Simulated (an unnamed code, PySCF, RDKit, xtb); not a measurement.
# Isomers of WH4O5, a sample narrowed down

Which of a sample of isomers of WH4O5 is the most stable in the gas at 298.15 K, and what are its properties? The sample is small against all isomers, and the most stable one of this formula need not be in it. One structure proposed beforehand is put among the starts (marked given), to see whether the search confirms or beats it.

Plan: many cheap relaxations first (GFN2-xTB), then density-functional screening, relaxation at PBE0-D4/def2-SVP, vibrations (at GFN2-xTB) and a final energy. The numbers are computed, not measured.

1 further run of the same task is left out (set aside as unsound or not needed).

### Step 1. Drawing up candidates

Isomers were drawn by moving bonds and hydrogen atoms under normal valences; this is a sample, not all of them. O–O, O–halogen and N–halogen bonds and N–N–N chains are not drawn. That gives 1 candidate.

```
label                         SMILES     spin
 c679  [O]=[W]([OH])([OH])([OH])[OH]  singlet
```

Candidates are built by distance geometry, with a force field where one applies, in up to four conformers (letters a to d). 6 more come from a given structure, shaken or with two atoms exchanged.

### Step 2. Cheap relaxation of all starts

All 10 starts are relaxed the same way. One of them, c679d (drawn by moving bonds, embedded by distance geometry), in full:

Input file start.xyz:

```xyz
10
c679d
O      1.369004    -0.833610    -0.289111
O     -1.467769     1.592993     1.689109
O      0.543875     1.914530    -1.408137
O     -1.732210     1.726402    -1.286289
O      0.232802    -1.057464     1.414951
W     -0.094522     0.577579     0.184264
H     -2.187519     1.047178     1.968038
H      1.190632     2.062917    -2.085206
H     -2.584857     1.146474    -1.359054
H     -0.603793    -1.308547     1.958393
```

Launch:

```console
xtb start.xyz --gfn 2 --opt
```

Standard output, cut to the lines that bear on the results:

```text
* xtb version 6.7.1
[...]
          :  # basis functions                  34          :
[...]
          :  # electrons                        40          :
[...]
          :  Hamiltonian                  GFN2-xTB          :
[...]
          :  net charge                          0          :
          :  unpaired electrons                  0          :
[...]
   *** convergence criteria satisfied after 94 iterations ***
[...]
   *** GEOMETRY OPTIMIZATION CONVERGED AFTER 50 ITERATIONS ***
[...]
   *** convergence criteria satisfied after 3 iterations ***
[...]
         ::                     SUMMARY                     ::
         :::::::::::::::::::::::::::::::::::::::::::::::::::::
         :: total energy             -24.946002006579 Eh    ::
         :: gradient norm              0.000541505662 Eh/a0 ::
         :: HOMO-LUMO gap              4.712024329553 eV    ::
         ::.................................................::
         :: SCC energy               -25.043921760819 Eh    ::
         :: -> isotropic ES           -0.011872812471 Eh    ::
         :: -> anisotropic ES          0.000815605606 Eh    ::
         :: -> anisotropic XC         -0.000797555006 Eh    ::
         :: -> dispersion             -0.006366947395 Eh    ::
         :: repulsion energy           0.097919754240 Eh    ::
         :: add. restraining           0.000000000000 Eh    ::
         :: total charge              -0.000000000000 e     ::
         :::::::::::::::::::::::::::::::::::::::::::::::::::::
[...]
        20        2.0000           -0.3974125             -10.8141 (HOMO)
        21                         -0.2242487              -6.1021 (LUMO)
[...]
     #   Z          covCN         q      C6AA      α(0)
     1   8          0.830    -0.591    25.907     6.823
     2   8          1.629    -0.561    24.261     6.648
     3   8          1.629    -0.561    24.264     6.649
     4   8          1.629    -0.561    24.261     6.648
     5   8          1.629    -0.562    24.273     6.650
     6  74          4.130     1.487   346.841    41.075
     7   1          0.805     0.337     0.619     1.236
     8   1          0.805     0.337     0.619     1.235
     9   1          0.805     0.337     0.619     1.236
    10   1          0.805     0.337     0.619     1.236
[...]
     #   Z sym  total        # sym  WBO       # sym  WBO       # sym  WBO
 ---------------------------------------------------------------------------
     1   8      2.280 --     6      1.978
     2   8      2.100 --     6      1.018     7      0.827
     3   8      2.100 --     6      1.018     8      0.827
     4   8      2.101 --     6      1.018     9      0.827
     5   8      2.099 --     6      1.017    10      0.827
     6  74      6.233 --     1      1.978     4      1.018     3      1.018
                             2      1.018     5      1.017
     7   1      0.885 --     2      0.827
     8   1      0.885 --     3      0.827
     9   1      0.885 --     4      0.827
    10   1      0.885 --     5      0.827
 ---------------------------------------------------------------------------
[...]
molecular dipole:
                 x           y           z       tot (Debye)
 q only:       -0.634       0.396       0.113
   full:       -0.974       0.610       0.174       2.955
molecular quadrupole (traceless):
[...]
          | TOTAL ENERGY              -24.946002006579 Eh   |
          | GRADIENT NORM               0.000541505662 Eh/α |
          | HOMO-LUMO GAP               4.712024329553 eV   |
           -------------------------------------------------
[...]
```

### Step 3. Distinct minima at GFN2-xTB

9 of the 10 relaxations converged; 4 ended on a minimum already found. 5 distinct structures remain:

```
label    start                    SMILES after     spin  energy (kcal/mol)
c679d    drawn   [O]=[W]([OH])([OH])([OH])[OH]  singlet                0.0
 c590  altered  [O][WH]1([OH])([OH])[O][OH]1 ‡  singlet               25.7
 c310  altered    [O][WH]([OH])([OH])[O][OH] ‡  singlet               25.8
 c789  altered  [OH][WH]1([OH])([OH])[O][O]1 ‡  triplet               98.6
 c941  altered   [O]=[W]([OH])([OH])([OH])[OH]  triplet               99.1
```

‡ marks the bonded skeleton alone, with all bonds drawn single: no Lewis structure was assigned that passes a check against the bond lengths.

GFN2-xTB has no spin polarisation, so it can't rank spin states and is rough for open shells.

### Step 4. Second filter: single points

A choice of the minima (the low ones first, few conformers of a pattern, up to a cap) and the lowest that fell apart get a single point at r2SCAN-D4/def2-SVP on the tight-binding geometry. The lowest singlets are also tried as triplets at the same geometry (label ending in t). The first, c679d:

Input file input.yaml:

```yaml
basis:
  gaussian:
    orbitals: def2-SVP
crystal:
  periodic: [false, false, false]
  atoms:
    - symbol: O
      position_ang: [1.038263, -0.316052, -0.208663]
    - symbol: O
      position_ang: [0.001613, 1.696971, 1.550871]
    - symbol: O
      position_ang: [-0.160295, 2.162713, -0.999154]
    - symbol: O
      position_ang: [-1.593275, 0.015278, -1.298117]
    - symbol: O
      position_ang: [-1.423260, -0.454300, 1.251481]
    - symbol: W
      position_ang: [-0.370819, 0.584672, 0.048419]
    - symbol: H
      position_ang: [0.222688, 1.591688, 2.485563]
    - symbol: H
      position_ang: [0.446411, 2.912329, -1.055623]
    - symbol: H
      position_ang: [-1.654829, 0.000505, -2.261812]
    - symbol: H
      position_ang: [-1.840854, -1.325351, 1.273994]
hamiltonian:
  xc: r2scan
  dispersion: d4
scf:
  lower_state_search: "off"
output: {orbitals: {seedname: orbitals}}
```

Launch:

```console
dft run input.yaml --threads 2 --pin off --max-ram 5220MiB --events-out events.jsonl --progress --plain --runs-dir runs
```

Standard output, cut to the lines that bear on the results:

```text
Warning: RAYON_NUM_THREADS=2 ignored (pool sized by the plan → 2); use --threads N
Functional definition: r2SCAN
  name "r2SCAN"
[...]
1254 factors; their error is unknown
[...]
mean field -12119.55739839 eV, -445.3855194597 hartree, gradient 9.9e-6 eV, S^2 0.000000; 0 other end points of the search recorded, 0 dependent functions left out
reference -12119.55742411 eV, -445.3855204051 hartree; 29, 29 occupied and 93, 93 virtual orbitals, 1254 factors
Total energy: -12119.61275097 eV, -445.3875536296 hartree
Checks for a lower state left out: stability, starts, cluster_reference, orbital_swaps, neighbouring_geometries, increment
```

Run time: 3.3 s. Hardware: 2 threads of Arm Neoverse V1, shared host; peak memory 0.15 GiB.

Relative energies in kcal/mol, each column from its lowest structure that stays in one piece:

```
 label                          SMILES     spin  GFN2-xTB  r2SCAN-D4/def2-SVP
 c679d   [O]=[W]([OH])([OH])([OH])[OH]  singlet       0.0                 0.0
c679dt   [O]=[W]([OH])([OH])([OH])[OH]  triplet         –                89.1
  c590  [O][WH]1([OH])([OH])[O][OH]1 ‡  singlet      25.7               102.3
  c310    [O][WH]([OH])([OH])[O][OH] ‡  singlet      25.8               105.5
  c789  [OH][WH]1([OH])([OH])[O][O]1 ‡  triplet      98.6               147.7
 c590t  [O][WH]1([OH])([OH])[O][OH]1 ‡  triplet         –               177.7
```

‡ marks the bonded skeleton alone, with all bonds drawn single: no Lewis structure was assigned that passes a check against the bond lengths.

### Step 5. Third filter: density-functional geometries

3 candidates are relaxed at PBE0-D4/def2-SVP (chosen among the lowest in one piece, with other spins of them). The first, c679d:

input.yaml: that of step 4 with these lines changed.

```diff
@@ -1,4 +1 @@
-basis:
-  gaussian:
-    orbitals: def2-SVP
 crystal:
@@ -26,7 +23,6 @@
       position_ang: [-1.840854, -1.325351, 1.273994]
-hamiltonian:
-  xc: r2scan
-  dispersion: d4
-scf:
-  lower_state_search: "off"
-output: {orbitals: {seedname: orbitals}}
+basis:
+  gaussian: {orbitals: def2-SVP}
+hamiltonian: {xc: pbe0, dispersion: d4}
+relax: {f_tol: 0.006}
+scf: {lower_state_search: "off"}
```

Launch:

```console
dft run input.yaml --threads 2 --pin off --max-ram 5220MiB --events-out events.jsonl --progress --plain --runs-dir runs
```

Standard output, cut to the lines that bear on the results:

```text
Warning: RAYON_NUM_THREADS=2 ignored (pool sized by the plan → 2); use --threads N
[...]
Functional definition: PBE0
  name "PBE0"
[...]
1277 factors; integrals over basis functions are off by at most 2.1e-4 eV
[...]
mean field -12111.84810622 eV, -445.1022081981 hartree, gradient 4.2e-6 eV, S^2 0.000000; 0 other end points of the search recorded, 0 dependent functions left out
[...]
reference -12111.84816054 eV, -445.1022101942 hartree; 29, 29 occupied and 93, 93 virtual orbitals, 1277 factors
relax step   1: F+E_penalty+E_count = -12112.04349393 eV  Δ(F+E_penalty+E_count) = +0.000e0 eV  max|allowed force component| = 3.574e-1 eV/Å  Δτ_max = 0.0000 Å  (19 SCF iters, accepted)
[...]
relax step  10: F+E_penalty+E_count = -12112.21028811 eV  Δ(F+E_penalty+E_count) = -1.055e-3 eV  max|allowed force component| = 7.070e-2 eV/Å  Δτ_max = 0.0566 Å  (22 SCF iters, accepted)
[...]
Atom 1 at     0.368188     1.496613     1.627763 Å, force     0.000716    -0.000503     0.001303 eV/Å
Atom 2 at     0.157513     2.094535    -1.027177 Å, force     0.002579    -0.001382     0.000265 eV/Å
Atom 3 at    -1.630347     0.053823    -1.082580 Å, force    -0.000097    -0.000552     0.000946 eV/Å
Atom 4 at    -1.315136    -0.281950     1.332308 Å, force    -0.000686    -0.000819     0.000802 eV/Å
Atom 5 at    -0.162200     0.583136     0.054231 Å, force    -0.005924     0.003979    -0.001318 eV/Å
Atom 6 at    -0.057727     1.344517     2.479202 Å, force     0.000526    -0.000120    -0.002240 eV/Å
Atom 7 at    -0.352201     2.903179    -1.140952 Å, force    -0.001211     0.001350     0.000184 eV/Å
Atom 8 at    -1.437084    -0.026414    -2.025442 Å, force     0.000138    -0.000136     0.000542 eV/Å
Atom 9 at    -2.001408    -0.831222     0.932674 Å, force     0.000147     0.000056    -0.000533 eV/Å
Dipole moment:    -0.586565     0.390691    -0.179297 e Å
Checks for a lower state left out: stability, starts, cluster_reference, orbital_swaps, neighbouring_geometries, increment
```

Run time: 2.2 min. Hardware: 2 threads of Arm Neoverse V1, shared host; peak memory 0.26 GiB.

Energy change by step (eV): 0.0000, -0.0622, -0.1281, -0.1572, -0.1593, -0.1654, -0.1657, -0.1657, -0.1633, -0.1668, -0.1702, -0.1663, -0.1753, -0.1833, -0.1847, -0.2196, -0.2220, -0.2108, -0.2270, -0.2293, -0.2328, -0.2330, -0.2381, -0.2465, -0.2325, -0.2540, -0.2579, -0.2616, -0.2648, -0.2666.

After the run. Bond lengths: O1–W6 1.692 Å, O2–W6 1.895 Å, O3–W6 1.886 Å, O4–W6 1.931 Å, O5–W6 1.926 Å, O2–H7 0.964 Å, O3–H8 0.963 Å, O4–H9 0.966 Å, O5–H10 0.966 Å. Some angles: O1–W6–O2 107.2°, O1–W6–O3 103.3°, O1–W6–O4 104.5°, O1–W6–O5 109.3°, O2–W6–O3 92.4°, O2–W6–O4 146.5°, O2–W6–O5 80.4°, O3–W6–O4 90.6°, O3–W6–O5 147.3°, O4–W6–O5 79.2°.

### Step 6. Ranking at PBE0-D4/def2-SVP

```
 label     spin  r2SCAN-D4/def2-SVP (kcal/mol)  PBE0-D4/def2-SVP, relaxed (kcal/mol)     time                                        note
 c679d  singlet                            0.0                                   0.0  2.2 min                                            
c679dt  triplet                           89.1                                  73.6  2.9 min                                            
  c590  singlet                          102.3                                  93.3     92 s  rearranged to [O][WH]([OH])([OH])[O][OH] ‡
```

‡ marks the bonded skeleton alone, with all bonds drawn single: no Lewis structure was assigned that passes a check against the bond lengths.

c679d: Bond lengths: O1–W6 1.692 Å, O2–W6 1.895 Å, O3–W6 1.886 Å, O4–W6 1.931 Å, O5–W6 1.926 Å, O2–H7 0.964 Å, O3–H8 0.963 Å, O4–H9 0.966 Å, O5–H10 0.966 Å. Some angles: O1–W6–O2 107.2°, O1–W6–O3 103.3°, O1–W6–O4 104.5°, O1–W6–O5 109.3°, O2–W6–O3 92.4°, O2–W6–O4 146.5°, O2–W6–O5 80.4°, O3–W6–O4 90.6°, O3–W6–O5 147.3°, O4–W6–O5 79.2°.

c679dt: Bond lengths: O1–W6 1.696 Å, O2–W6 1.926 Å, O3–W6 1.909 Å, O4–W6 2.082 Å, O5–W6 2.070 Å, O2–H7 0.965 Å, O3–H8 0.969 Å, O4–H9 0.970 Å, O5–H10 0.969 Å. Some angles: O1–W6–O2 110.3°, O1–W6–O3 110.3°, O1–W6–O4 111.0°, O1–W6–O5 111.8°, O2–W6–O3 85.2°, O2–W6–O4 137.4°, O2–W6–O5 91.3°, O3–W6–O4 90.2°, O3–W6–O5 136.2°, O4–W6–O5 63.9°.

c590: Bond lengths: O1–O2 1.424 Å, O1–W6 1.949 Å, O3–W6 1.907 Å, O4–W6 1.693 Å, O5–W6 1.873 Å, O2–H7 0.974 Å, O3–H8 0.961 Å, W6–H9 1.707 Å, O5–H10 0.961 Å. Some angles: O2–O1–W6 92.3°, O1–W6–O3 86.5°, O1–W6–O4 122.3°, O1–W6–O5 95.7°, O3–W6–O4 101.2°, O3–W6–O5 152.3°, O4–W6–O5 100.8°, O1–O2–H7 101.7°, O1–W6–H9 131.1°, O3–W6–H9 77.9°.

### Step 7. Are they minima? Harmonic frequencies

The lowest few in one piece go on as finalists. In this search the thermal terms come from GFN2-xTB at its own nearest minimum. The first, c679d:

Input file start.xyz:

```xyz
10
c679d
O      1.096044    -0.467763    -0.363067
O      0.368188     1.496613     1.627763
O      0.157513     2.094535    -1.027177
O     -1.630347     0.053823    -1.082580
O     -1.315136    -0.281950     1.332308
W     -0.162200     0.583136     0.054231
H     -0.057727     1.344517     2.479202
H     -0.352201     2.903179    -1.140952
H     -1.437084    -0.026414    -2.025442
H     -2.001408    -0.831222     0.932674
```

Launch:

```console
xtb start.xyz --gfn 2 --ohess tight
```

Standard output, cut to the lines that bear on the results:

```text
* xtb version 6.7.1
[...]
          :  # basis functions                  34          :
[...]
          :  # electrons                        40          :
[...]
          :  Hamiltonian                  GFN2-xTB          :
[...]
          :  net charge                          0          :
          :  unpaired electrons                  0          :
[...]
   *** convergence criteria satisfied after 24 iterations ***
[...]
   *** GEOMETRY OPTIMIZATION CONVERGED AFTER 32 ITERATIONS ***
[...]
   *** convergence criteria satisfied after 3 iterations ***
[...]
         ::                     SUMMARY                     ::
         :::::::::::::::::::::::::::::::::::::::::::::::::::::
         :: total energy             -24.946003522834 Eh    ::
         :: gradient norm              0.000166259837 Eh/a0 ::
         :: HOMO-LUMO gap              4.711892293367 eV    ::
         ::.................................................::
         :: SCC energy               -25.043877741974 Eh    ::
         :: -> isotropic ES           -0.011831089571 Eh    ::
         :: -> anisotropic ES          0.000848006977 Eh    ::
         :: -> anisotropic XC         -0.000791832595 Eh    ::
         :: -> dispersion             -0.006367018218 Eh    ::
         :: repulsion energy           0.097874219140 Eh    ::
         :: add. restraining           0.000000000000 Eh    ::
         :: total charge               0.000000000000 e     ::
         :::::::::::::::::::::::::::::::::::::::::::::::::::::
[...]
        20        2.0000           -0.3972931             -10.8109 (HOMO)
        21                         -0.2241349              -6.0990 (LUMO)
[...]
molecular dipole:
                 x           y           z       tot (Debye)
 q only:       -0.630       0.408       0.124
   full:       -0.968       0.628       0.191       2.973
molecular quadrupole (traceless):
[...]
          | TOTAL ENERGY              -24.946003522939 Eh   |
          | TOTAL ENTHALPY            -24.886959126877 Eh   |
          | TOTAL FREE ENERGY         -24.933736057806 Eh   |
          | GRADIENT NORM               0.000166362020 Eh/α |
[...]
```

### Step 8. Zero-point energy and free-energy terms

As xtb prints them, at 298.15 K, with its own treatment of low modes:

```
 label                          SMILES     spin  lowest mode (cm⁻¹)  zero-point (kcal/mol)  G − E (kcal/mol)
 c679d  [O][W]([OH])([OH])([OH])[OH] ‡  singlet                  95                   29.3               7.7
c679dt  [O][W]([OH])([OH])([OH])[OH] ‡  triplet                  36                   29.6               6.9
  c590    [O][WH]([OH])([OH])[O][OH] ‡  singlet                  94                   29.7               7.9
```

‡ marks the bonded skeleton alone, with all bonds drawn single: no Lewis structure was assigned that passes a check against the bond lengths.

### Step 9. Last filter: a higher level

Single points at CCSD(T)/def2-SVP + MP2/def2-TZVPP - MP2/def2-SVP on the refined geometries decide the order.

c679d, CCSD(T)/def2-SVP:

Input file input.yaml:

```yaml
basis:
  gaussian:
    orbitals: def2-SVP
crystal:
  periodic: [false, false, false]
  atoms:
    - symbol: O
      position_ang: [1.096044, -0.467763, -0.363067]
    - symbol: O
      position_ang: [0.368188, 1.496613, 1.627763]
    - symbol: O
      position_ang: [0.157513, 2.094535, -1.027177]
    - symbol: O
      position_ang: [-1.630347, 0.053823, -1.082580]
    - symbol: O
      position_ang: [-1.315136, -0.281950, 1.332308]
    - symbol: W
      position_ang: [-0.162200, 0.583136, 0.054231]
    - symbol: H
      position_ang: [-0.057727, 1.344517, 2.479202]
    - symbol: H
      position_ang: [-0.352201, 2.903179, -1.140952]
    - symbol: H
      position_ang: [-1.437084, -0.026414, -2.025442]
    - symbol: H
      position_ang: [-2.001408, -0.831222, 0.932674]
correlation:
  method: ccsd_t
  frozen_orbitals: {O: 1, H: 0, W: 0}
```

Launch:

```console
dft run input.yaml --threads 2 --pin off --max-ram 5220MiB --events-out events.jsonl --progress --plain --runs-dir runs
```

Standard output, cut to the lines that bear on the results:

```text
Warning: RAYON_NUM_THREADS=2 ignored (pool sized by the plan → 2); use --threads N
Functional definition: HF
  name "HF"
[...]
1167 factors; integrals over basis functions are off by at most 1.0e-3 eV
[...]
mean field -12050.81764543 eV, -442.8593801320 hartree, gradient 1.9e-6 eV, S^2 0.000000; 0 other end points of the search recorded, 0 dependent functions left out
5 core orbitals not correlated: weight in the atoms' cores, before any rotation towards them, 1.000 or more for the frozen orbitals, at most 0.000 for the correlated occupied ones
reference -12050.81764543 eV, -442.8593801320 hartree; 24, 24 occupied and 93, 93 virtual orbitals, 1167 factors
second order -36.36289260 eV of doubles, -0.00000000 eV of singles
cycle   1  -33.43809276 eV  change     2.9e0 eV  update   2.7e-1
[...]
cycle  13  -35.30464976 eV  change   -4.8e-5 eV  update   9.7e-6
perturbative correction -1.39590758 eV, -0.0512986572 hartree
Total energy: -12087.51820277 eV, -444.2081007375 hartree
```

Run time: 60 s. Hardware: 2 threads of Arm Neoverse V1, shared host; peak memory 0.92 GiB.

(Part 1 of 2 ends here.)
